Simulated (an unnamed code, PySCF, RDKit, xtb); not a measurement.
# Isomers of C3H6GeO, a sample narrowed down

Which of a sample of isomers of C3H6GeO is the most stable in the gas at 298.15 K, and what are its properties? The sample is small against all isomers, and the most stable one of this formula need not be in it.

The funnel: GFN2-xTB relaxations, single points with a density functional, relaxations at B3LYP-D3(BJ)/def2-SVP, harmonic vibrations (at GFN2-xTB), and a last energy at a higher level. All values are calculated.

## Step 1: Drawing up candidates

Isomers were taken from a list of plausible structures; this is a sample, not all of them. That gives 5 candidates.

| label | SMILES | spin |
| --- | --- | --- |
| c088 | [GeH3][C]1=COC1 | singlet |
| c126 | C=[CH][GeH2][CH]=O | singlet |
| c499 | [GeH3][O]C1C=C1 | singlet |
| c750 | O=C=C[CH2][GeH3] | singlet |
| c866 | O=[C]1C[CH2][GeH2]1 | singlet |

Candidates are built by distance geometry, with a force field where one applies, in up to four conformers (letters a to d).

## Step 2: Search with GFN2-xTB

All 9 starts are relaxed the same way. One of them, c499a (taken from a list of plausible isomers, embedded by distance geometry and UFF), in full:

start.xyz reads:

```xyz
11
c499a
C      0.758663    -0.588051     0.242590
C      0.972007    -0.676231     1.648850
C      1.842618     0.091992     0.779416
Ge    -0.315860     0.466817    -1.763863
O     -0.365544     0.204887    -0.016791
H     -1.501290     1.375383    -2.187899
H     -0.474353    -0.856302    -2.582727
H      0.975514     1.142837    -2.183947
H      0.857219    -1.595530    -0.284830
H      0.723667    -1.056626     2.622371
H      2.690028     0.754222     0.641224
```

Started as:

```console
xtb start.xyz --gfn 2 --opt
```

Standard output, shortened:

```text
* xtb version 6.7.1
[...]
          :  # basis functions                  32          :
[...]
          :  # electrons                        28          :
[...]
          :  Hamiltonian                  GFN2-xTB          :
[...]
          :  net charge                          0          :
          :  unpaired electrons                  0          :
[...]
   *** convergence criteria satisfied after 12 iterations ***
[...]
   *** GEOMETRY OPTIMIZATION CONVERGED AFTER 62 ITERATIONS ***
[...]
   *** convergence criteria satisfied after 3 iterations ***
[...]
         ::                     SUMMARY                     ::
         :::::::::::::::::::::::::::::::::::::::::::::::::::::
         :: total energy             -15.385129466311 Eh    ::
         :: gradient norm              0.000532094005 Eh/a0 ::
         :: HOMO-LUMO gap              4.406907347613 eV    ::
         ::.................................................::
         :: SCC energy               -15.568135394321 Eh    ::
         :: -> isotropic ES            0.017432384202 Eh    ::
         :: -> anisotropic ES          0.000159552282 Eh    ::
         :: -> anisotropic XC          0.008010064775 Eh    ::
         :: -> dispersion             -0.006508694421 Eh    ::
         :: repulsion energy           0.183005928010 Eh    ::
         :: add. restraining           0.000000000000 Eh    ::
         :: total charge               0.000000000000 e     ::
         :::::::::::::::::::::::::::::::::::::::::::::::::::::
[...]
        14        2.0000           -0.3918755             -10.6635 (HOMO)
        15                         -0.2299247              -6.2566 (LUMO)
[...]
     #   Z          covCN         q      C6AA      α(0)
     1   6 C        3.785     0.122    18.602     6.143
     2   6 C        2.886    -0.047    29.171     8.855
     3   6 C        2.886    -0.047    29.171     8.855
     4  32 Ge       3.650     0.198   168.001    23.284
     5   8 O        1.632    -0.346    19.849     6.014
     6   1 H        0.941     0.002     3.015     2.715
     7   1 H        0.937    -0.019     3.410     2.887
     8   1 H        0.937    -0.020     3.418     2.890
     9   1 H        0.925     0.025     2.662     2.551
    10   1 H        0.927     0.066     2.130     2.282
    11   1 H        0.927     0.066     2.130     2.282
[...]
     #   Z sym  total        # sym  WBO       # sym  WBO       # sym  WBO
 ---------------------------------------------------------------------------
     1   6 C    3.885 --     5 O    0.963     3 C    0.962     2 C    0.962
                             9 H    0.957
     2   6 C    3.943 --     3 C    1.941     1 C    0.962    10 H    0.959
     3   6 C    3.943 --     2 C    1.941     1 C    0.962    11 H    0.959
     4  32 Ge   3.710 --     5 O    1.150     6 H    0.842     8 H    0.833
                             7 H    0.833
     5   8 O    2.319 --     4 Ge   1.150     1 C    0.963
     6   1 H    1.000 --     4 Ge   0.842
     7   1 H    1.000 --     4 Ge   0.833
     8   1 H    1.000 --     4 Ge   0.833
     9   1 H    0.999 --     1 C    0.957
    10   1 H    0.996 --     2 C    0.959
    11   1 H    0.996 --     3 C    0.959
[...]
molecular dipole:
                 x           y           z       tot (Debye)
 q only:        0.489       0.305       0.074
   full:        0.605       0.208       0.248       1.745
molecular quadrupole (traceless):
[...]
          | TOTAL ENERGY              -15.385129466311 Eh   |
          | GRADIENT NORM               0.000532094005 Eh/α |
          | HOMO-LUMO GAP               4.406907347613 eV   |
           -------------------------------------------------
[...]
```

## Step 3: Distinct minima at GFN2-xTB

9 of the 9 relaxations converged; 1 ended on a minimum already found. 8 distinct structures remain:

| label | start | SMILES after | spin | energy (kcal/mol) |
| --- | --- | --- | --- | --- |
| c750b | drawn | O=C=C[CH2][GeH3] | singlet | 0.0 |
| c866a | drawn | O=[C]1C[CH2][GeH2]1 | singlet | 1.8 |
| c088a | drawn | [GeH3][C]1=COC1 | singlet | 11.9 |
| c499a | drawn | [GeH3][O]C1C=C1 | singlet | 18.0 |
| c126b | drawn | C=[CH][GeH2][CH]=O | singlet | 24.7 |
| c126a | drawn | C=[CH][GeH2][CH]=O | singlet | 24.7 |
| c126c | drawn | C=[CH][GeH2][CH]=O | singlet | 24.8 |
| c126d | drawn | C=[CH][GeH2][CH]=O | singlet | 25.1 |

## Step 4: Single points on the low minima

A choice of the minima (the low ones first, few conformers of a pattern, up to a cap) and the lowest that fell apart get a single point at r2SCAN-D4/def2-SVP on the tight-binding geometry, and one at HF/STO-3G for comparison. The lowest singlets are also tried as triplets at the same geometry (label ending in t). Within 30 kcal/mol but not screened, among others: c126c, c126d. The first, c750b:

input.yaml reads:

```yaml
crystal:
  periodic: [false, false, false]
  atoms:
    - symbol: C
      position_ang: [-0.919713, 0.341673, 0.415296]
    - symbol: C
      position_ang: [0.244510, -0.140954, 0.701678]
    - symbol: C
      position_ang: [0.594405, -1.600110, 0.585871]
    - symbol: Ge
      position_ang: [1.994016, -1.901645, -0.786961]
    - symbol: O
      position_ang: [-1.976137, 0.769882, 0.169478]
    - symbol: H
      position_ang: [1.018213, 0.535680, 1.027774]
    - symbol: H
      position_ang: [0.953851, -1.965216, 1.551156]
    - symbol: H
      position_ang: [-0.296596, -2.174701, 0.332013]
    - symbol: H
      position_ang: [3.215487, -1.101439, -0.466712]
    - symbol: H
      position_ang: [1.522144, -1.473640, -2.136741]
    - symbol: H
      position_ang: [2.395366, -3.341147, -0.859036]
basis:
  gaussian:
    orbitals: def2-SVP
hamiltonian:
  xc: r2scan
  dispersion: d4
scf:
  lower_state_search: "off"
```

Started as:

```console
dft run input.yaml --threads 2 --pin off --max-ram 4350MiB --events-out events.jsonl --progress --plain --runs-dir runs
```

Standard output, shortened:

```text
Warning: RAYON_NUM_THREADS=2 ignored (pool sized by the plan → 2); use --threads N
Functional definition: r2SCAN
  name "r2SCAN"
[...]
1316 factors; their error is unknown
[...]
mean field -61758.59187670 eV, -2269.5863899917 hartree, gradient 6.8e-6 eV, S^2 0.000000; 0 other end points of the search recorded, 0 dependent functions left out
reference -61758.59188638 eV, -2269.5863903475 hartree; 32, 32 occupied and 86, 86 virtual orbitals, 1316 factors
Total energy: -61758.64665762 eV, -2269.5884031534 hartree
Checks for a lower state left out: stability, starts, cluster_reference, orbital_swaps, neighbouring_geometries, increment
```

Run time: 2.5 s. Hardware: 2 threads of Intel Xeon at 2.70GHz, shared host; peak memory 0.16 GiB.

Relative energies in kcal/mol, each column from its lowest structure that stays in one piece:

| label | SMILES | spin | GFN2-xTB | HF/STO-3G | r2SCAN-D4/def2-SVP |
| --- | --- | --- | --- | --- | --- |
| c866a | O=[C]1C[CH2][GeH2]1 | singlet | 1.8 | 0.0 | 0.0 |
| c750b | O=C=C[CH2][GeH3] | singlet | 0.0 | 21.1 | 3.8 |
| c126a | C=[CH][GeH2][CH]=O | singlet | 24.7 | 27.0 | 15.2 |
| c126b | C=[CH][GeH2][CH]=O | singlet | 24.7 | 26.5 | 15.9 |
| c088a | [GeH3][C]1=COC1 | singlet | 11.9 | 19.0 | 28.3 |
| c499a | [GeH3][O]C1C=C1 | singlet | 18.0 | 55.6 | 37.5 |
| c866at | O=[C]1C[CH2][GeH2]1 | triplet | – | – | 62.4 |
| c750bt | O=C=C[CH2][GeH3] | triplet | – | – | 73.3 |
| c126at | C=[CH][GeH2][CH]=O | triplet | – | – | 74.7 |

Measured from c866a, GFN2-xTB misplaces c499a by 21 kcal/mol against r2SCAN-D4/def2-SVP, so minima dropped on its energies alone could hide the lowest isomer.

## Step 5: Third filter: density-functional geometries

3 candidates are relaxed at B3LYP-D3(BJ)/def2-SVP (chosen among the lowest in one piece). The first, c866a:

input.yaml reads:

```yaml
crystal:
  periodic: [false, false, false]
  atoms:
    - {symbol: C, position_ang: [-0.529410, 0.659061, -0.049198]}
    - {symbol: C, position_ang: [0.064741, 0.094296, -1.321842]}
    - {symbol: C, position_ang: [1.325227, -0.626970, -0.814932]}
    - {symbol: Ge, position_ang: [0.975072, -0.103947, 1.094991]}
    - {symbol: O, position_ang: [-1.521317, 1.300562, 0.108857]}
    - {symbol: H, position_ang: [-0.654369, -0.568439, -1.805467]}
    - {symbol: H, position_ang: [0.277003, 0.904701, -2.020730]}
    - {symbol: H, position_ang: [2.238569, -0.229820, -1.253940]}
    - {symbol: H, position_ang: [1.304287, -1.695574, -1.019290]}
    - {symbol: H, position_ang: [0.742220, -1.226619, 2.087536]}
    - {symbol: H, position_ang: [2.001365, 0.793474, 1.758968]}
basis:
  gaussian: {orbitals: def2-SVP}
scf: {lower_state_search: "off"}
hamiltonian: {xc: {name: B3LYP}, dispersion: d3bj}
relax: {f_tol: 0.006}
```

Started as:

```console
dft run input.yaml --threads 2 --pin off --max-ram 4350MiB --events-out events.jsonl --progress --plain --runs-dir runs
```

Standard output, shortened:

```text
Warning: RAYON_NUM_THREADS=2 ignored (pool sized by the plan → 2); use --threads N
[...]
Functional definition: B3LYP
  name "B3LYP"
[...]
1305 factors; integrals over basis functions are off by at most 3.2e-4 eV
[...]
mean field -61763.11988209 eV, -2269.7527911206 hartree, gradient 4.3e-6 eV, S^2 0.000000; 0 other end points of the search recorded, 0 dependent functions left out
[...]
reference -61763.12012369 eV, -2269.7527999990 hartree; 32, 32 occupied and 86, 86 virtual orbitals, 1305 factors
relax step   1: F+E_penalty+E_count = -61763.55084650 eV  Δ(F+E_penalty+E_count) = +0.000e0 eV  max|allowed force component| = 5.920e-1 eV/Å  Δτ_max = 0.0000 Å  (16 SCF iters, accepted)
[...]
relax step   5: F+E_penalty+E_count = -61763.62156772 eV  Δ(F+E_penalty+E_count) = -8.267e-5 eV  max|allowed force component| = 1.474e-2 eV/Å  Δτ_max = 0.0018 Å  (14 SCF iters, accepted)
[...]
Atom 2 at     1.335652    -0.634613    -0.823068 Å, force    -0.000384     0.000791     0.001433 eV/Å
Atom 3 at     1.004784    -0.121828     1.086753 Å, force     0.000775    -0.000207    -0.001082 eV/Å
Atom 4 at    -1.538617     1.311000     0.121494 Å, force    -0.002265     0.000893    -0.000467 eV/Å
Atom 5 at    -0.674571    -0.565776    -1.816086 Å, force     0.000195    -0.000430     0.001022 eV/Å
Atom 6 at     0.265359     0.919344    -2.032540 Å, force     0.000796     0.000511     0.001319 eV/Å
Atom 7 at     2.270353    -0.230751    -1.235527 Å, force     0.000394    -0.000393    -0.000585 eV/Å
Atom 8 at     1.320957    -1.719415    -0.996402 Å, force     0.000352    -0.000361    -0.000339 eV/Å
Atom 9 at     0.697288    -1.269016     2.077079 Å, force    -0.000062    -0.000199     0.000184 eV/Å
Atom 10 at     2.020744     0.847123     1.735131 Å, force     0.000152    -0.000104     0.000319 eV/Å
Dipole moment:     0.381431    -0.263363    -0.171441 e Å
Checks for a lower state left out: stability, starts, cluster_reference, orbital_swaps, neighbouring_geometries, increment
```

Run time: 29 s. Hardware: 2 threads of Intel Xeon at 2.70GHz, shared host; peak memory 0.27 GiB.

Energy change by step (eV): 0.0000, -0.0640, -0.0697, -0.0706, -0.0707, -0.0707.

After the run. Bond lengths: C1–C2 1.549 Å, C2–C3 1.550 Å, C1–Ge4 2.063 Å, C3–Ge4 2.005 Å, C1–O5 1.193 Å, C2–H6 1.104 Å, C2–H7 1.104 Å, C3–H8 1.099 Å, C3–H9 1.099 Å, Ge4–H10 1.546 Å, Ge4–H11 1.546 Å. Some angles: C1–C2–C3 102.8°, C2–C1–Ge4 91.0°, C2–C1–O5 129.0°, Ge4–C1–O5 140.0°, C2–C3–Ge4 93.1°, C1–Ge4–C3 73.1°, C1–C2–H6 109.5°, C1–C2–H7 109.3°, C3–C2–H6 114.3°, C3–C2–H7 114.2°.

## Step 6: Ranking at B3LYP-D3(BJ)/def2-SVP

| label | spin | r2SCAN-D4/def2-SVP (kcal/mol) | B3LYP-D3(BJ)/def2-SVP, relaxed (kcal/mol) | time |
| --- | --- | --- | --- | --- |
| c866a | singlet | 0.0 | 0.0 | 29 s |
| c750b | singlet | 3.8 | 1.7 | 60 s |
| c126a | singlet | 15.2 | 10.8 | 53 s |

c866a: Bond lengths: C1–C2 1.549 Å, C2–C3 1.550 Å, C1–Ge4 2.063 Å, C3–Ge4 2.005 Å, C1–O5 1.193 Å, C2–H6 1.104 Å, C2–H7 1.104 Å, C3–H8 1.099 Å, C3–H9 1.099 Å, Ge4–H10 1.546 Å, Ge4–H11 1.546 Å. Some angles: C1–C2–C3 102.8°, C2–C1–Ge4 91.0°, C2–C1–O5 129.0°, Ge4–C1–O5 140.0°, C2–C3–Ge4 93.1°, C1–Ge4–C3 73.1°, C1–C2–H6 109.5°, C1–C2–H7 109.3°, C3–C2–H6 114.3°, C3–C2–H7 114.2°.

c750b: Bond lengths: C1–C2 1.320 Å, C2–C3 1.511 Å, C3–Ge4 1.985 Å, C1–O5 1.168 Å, C2–H6 1.095 Å, C3–H7 1.103 Å, C3–H8 1.101 Å, Ge4–H9 1.544 Å, Ge4–H10 1.542 Å, Ge4–H11 1.546 Å. Some angles: C1–C2–C3 124.3°, C2–C1–O5 179.8°, C2–C3–Ge4 112.1°, C1–C2–H6 115.5°, C3–C2–H6 120.2°, C2–C3–H7 110.6°, C2–C3–H8 111.1°, Ge4–C3–H7 108.3°, Ge4–C3–H8 107.9°, C3–Ge4–H9 109.0°.

c126a: Bond lengths: C1–C2 1.339 Å, C2–Ge4 1.944 Å, C3–Ge4 2.017 Å, C3–O5 1.206 Å, C1–H6 1.093 Å, C1–H7 1.096 Å, C2–H8 1.098 Å, Ge4–H9 1.547 Å, Ge4–H10 1.547 Å, C3–H11 1.128 Å. Some angles: C1–C2–Ge4 123.5°, C2–Ge4–C3 111.2°, Ge4–C3–O5 124.2°, C1–C2–H8 119.4°, Ge4–C2–H8 117.2°, C2–C1–H6 121.8°, C2–C1–H7 121.2°, C2–Ge4–H9 111.9°, C2–Ge4–H10 111.9°, C3–Ge4–H9 107.1°.

## Step 7: Harmonic analysis of the finalists

The lowest few in one piece go on as finalists. In this search the thermal terms come from GFN2-xTB at its own nearest minimum. The first, c866a:

start.xyz reads:

```xyz
11
c866a
C     -0.542316     0.670791    -0.024349
C      0.063752     0.093866    -1.327532
C      1.335652    -0.634613    -0.823068
Ge     1.004784    -0.121828     1.086753
O     -1.538617     1.311000     0.121494
H     -0.674571    -0.565776    -1.816086
H      0.265359     0.919344    -2.032540
H      2.270353    -0.230751    -1.235527
H      1.320957    -1.719415    -0.996402
H      0.697288    -1.269016     2.077079
H      2.020744     0.847123     1.735131
```

Started as:

```console
xtb start.xyz --gfn 2 --ohess tight
```

Standard output, shortened:

```text
* xtb version 6.7.1
[...]
          :  # basis functions                  32          :
[...]
          :  # electrons                        28          :
[...]
          :  Hamiltonian                  GFN2-xTB          :
[...]
          :  net charge                          0          :
          :  unpaired electrons                  0          :
[...]
   *** convergence criteria satisfied after 13 iterations ***
[...]
   *** GEOMETRY OPTIMIZATION CONVERGED AFTER 6 ITERATIONS ***
[...]
   *** convergence criteria satisfied after 3 iterations ***
[...]
         ::                     SUMMARY                     ::
         :::::::::::::::::::::::::::::::::::::::::::::::::::::
         :: total energy             -15.410828362938 Eh    ::
         :: gradient norm              0.000222384976 Eh/a0 ::
         :: HOMO-LUMO gap              2.956466508850 eV    ::
         ::.................................................::
         :: SCC energy               -15.568411025762 Eh    ::
         :: -> isotropic ES            0.019449999337 Eh    ::
         :: -> anisotropic ES          0.000541097596 Eh    ::
         :: -> anisotropic XC          0.005282907701 Eh    ::
         :: -> dispersion             -0.006262523294 Eh    ::
         :: repulsion energy           0.157582662824 Eh    ::
         :: add. restraining           0.000000000000 Eh    ::
         :: total charge               0.000000000000 e     ::
         :::::::::::::::::::::::::::::::::::::::::::::::::::::
[...]
        14        2.0000           -0.3803643             -10.3502 (HOMO)
        15                         -0.2717162              -7.3938 (LUMO)
[...]
molecular dipole:
                 x           y           z       tot (Debye)
 q only:        0.871      -0.545      -0.043
   full:        0.784      -0.554      -0.445       2.690
molecular quadrupole (traceless):
[...]
          | TOTAL ENERGY              -15.410828362939 Eh   |
          | TOTAL ENTHALPY            -15.329407646448 Eh   |
          | TOTAL FREE ENERGY         -15.365482282752 Eh   |
          | GRADIENT NORM               0.000222386900 Eh/α |
[...]
```

## Step 8: Thermal terms of the finalists

As xtb prints them, at 298.15 K, with its own treatment of low modes:

| label | SMILES | spin | lowest mode (cm⁻¹) | zero-point (kcal/mol) | G − E (kcal/mol) |
| --- | --- | --- | --- | --- | --- |
| c866a | O=[C]1C[CH2][GeH2]1 | singlet | 57i | 47.0 | 28.5 |
| c750b | O=C=C[CH2][GeH3] | singlet | 47 | 45.0 | 24.8 |
| c126a | C=[CH][GeH2][CH]=O | singlet | 52 | 45.2 | 24.7 |

c866a keeps an imaginary mode, so the thermal terms were not taken at a true minimum.

## Step 9: The final energy

Single points at CCSD(T)/def2-SVP + MP2/def2-TZVPP - MP2/def2-SVP on the refined geometries decide the order.

c866a, CCSD(T)/def2-SVP:

input.yaml reads:

```yaml
basis:
  gaussian:
    orbitals: def2-SVP
crystal:
  periodic: [false, false, false]
  atoms:
    - symbol: C
      position_ang: [-0.542316, 0.670791, -0.024349]
    - symbol: C
      position_ang: [0.063752, 0.093866, -1.327532]
    - symbol: C
      position_ang: [1.335652, -0.634613, -0.823068]
    - symbol: Ge
      position_ang: [1.004784, -0.121828, 1.086753]
    - symbol: O
      position_ang: [-1.538617, 1.311000, 0.121494]
    - symbol: H
      position_ang: [-0.674571, -0.565776, -1.816086]
    - symbol: H
      position_ang: [0.265359, 0.919344, -2.032540]
    - symbol: H
      position_ang: [2.270353, -0.230751, -1.235527]
    - symbol: H
      position_ang: [1.320957, -1.719415, -0.996402]
    - symbol: H
      position_ang: [0.697288, -1.269016, 2.077079]
    - symbol: H
      position_ang: [2.020744, 0.847123, 1.735131]
correlation:
  method: ccsd_t
  frozen_orbitals: {H: 0, Ge: 9, O: 1, C: 1}
```

Started as:

```console
dft run input.yaml --threads 2 --pin off --max-ram 4350MiB --events-out events.jsonl --progress --plain --runs-dir runs
```

Standard output, shortened:

```text
Warning: RAYON_NUM_THREADS=2 ignored (pool sized by the plan → 2); use --threads N
Functional definition: HF
  name "HF"
[...]
1193 factors; integrals over basis functions are off by at most 1.2e-3 eV
[...]
mean field -61684.62746165 eV, -2266.8682478733 hartree, gradient 8.5e-6 eV, S^2 0.000000; 0 other end points of the search recorded, 0 dependent functions left out
13 core orbitals not correlated: weight in the atoms' cores, before any rotation towards them, 1.000 or more for the frozen orbitals, at most 0.000 for the correlated occupied ones
reference -61684.62746165 eV, -2266.8682478733 hartree; 19, 19 occupied and 86, 86 virtual orbitals, 1193 factors
second order -22.22502454 eV of doubles, -0.00000000 eV of singles
cycle   1  -22.29559602 eV  change   -7.1e-2 eV  update   1.3e-1
[...]
cycle  10  -23.15649499 eV  change    1.6e-6 eV  update   2.2e-5
perturbative correction -0.81188335 eV, -0.0298361627 hartree
Total energy: -61708.59583999 eV, -2267.7490695310 hartree
```

Run time: 25 s. Hardware: 2 threads of Intel Xeon at 2.70GHz, shared host; peak memory 0.68 GiB.

## Step 10: c866a at MP2/def2-TZVPP

input.yaml reads:

```yaml
crystal:
  periodic: [false, false, false]
  atoms:
    - {symbol: C, position_ang: [-0.542316, 0.670791, -0.024349]}
    - {symbol: C, position_ang: [0.063752, 0.093866, -1.327532]}
    - {symbol: C, position_ang: [1.335652, -0.634613, -0.823068]}
    - {symbol: Ge, position_ang: [1.004784, -0.121828, 1.086753]}
    - {symbol: O, position_ang: [-1.538617, 1.311000, 0.121494]}
    - {symbol: H, position_ang: [-0.674571, -0.565776, -1.816086]}
    - {symbol: H, position_ang: [0.265359, 0.919344, -2.032540]}
    - {symbol: H, position_ang: [2.270353, -0.230751, -1.235527]}
    - {symbol: H, position_ang: [1.320957, -1.719415, -0.996402]}
    - {symbol: H, position_ang: [0.697288, -1.269016, 2.077079]}
    - {symbol: H, position_ang: [2.020744, 0.847123, 1.735131]}
basis:
  gaussian:
    orbitals: def2-TZVPP
correlation:
  method: mp2
  frozen_orbitals: {H: 0, Ge: 9, O: 1, C: 1}
```

Started as:

```console
dft run input.yaml --threads 2 --pin off --max-ram 4350MiB --events-out events.jsonl --progress --plain --runs-dir runs
```

Standard output:

```text
Warning: RAYON_NUM_THREADS=2 ignored (pool sized by the plan → 2); use --threads N
[... 2 set-up lines as earlier in the session ...]
  exchange = exact_x
  correlation = 0
1563 factors; integrals over basis functions are off by at most 1.1e-3 eV
mean field evaluation 1: about -61693.2271 eV, gradient 4.2e1 eV
mean field evaluation 2: about -61693.4645 eV, gradient 4.2e1 eV
mean field evaluation 4: about -61697.7491 eV, gradient 5.4e0 eV
mean field evaluation 8: about -61697.8636 eV, gradient 5.9e-1 eV
mean field evaluation 16: about -61697.8666 eV, gradient 4.3e-6 eV
mean field -61697.86664632 eV, -2267.3547789363 hartree, gradient 4.3e-6 eV, S^2 0.000000; 0 other end points of the search recorded, 0 dependent functions left out
13 core orbitals not correlated: weight in the atoms' cores, before any rotation towards them, 1.000 or more for the frozen orbitals, at most 0.000 for the correlated occupied ones
reference -61697.86664632 eV, -2267.3547789363 hartree; 19, 19 occupied and 224, 224 virtual orbitals, 1563 factors
second order -26.66372193 eV of doubles, -0.00000000 eV of singles
Total energy: -61724.53036825 eV, -2268.3346526438 hartree
```

Run time: 15 s. Hardware: 2 threads of Intel Xeon at 2.70GHz, shared host; peak memory 0.7 GiB.

(Part 1 of 2 ends here.)
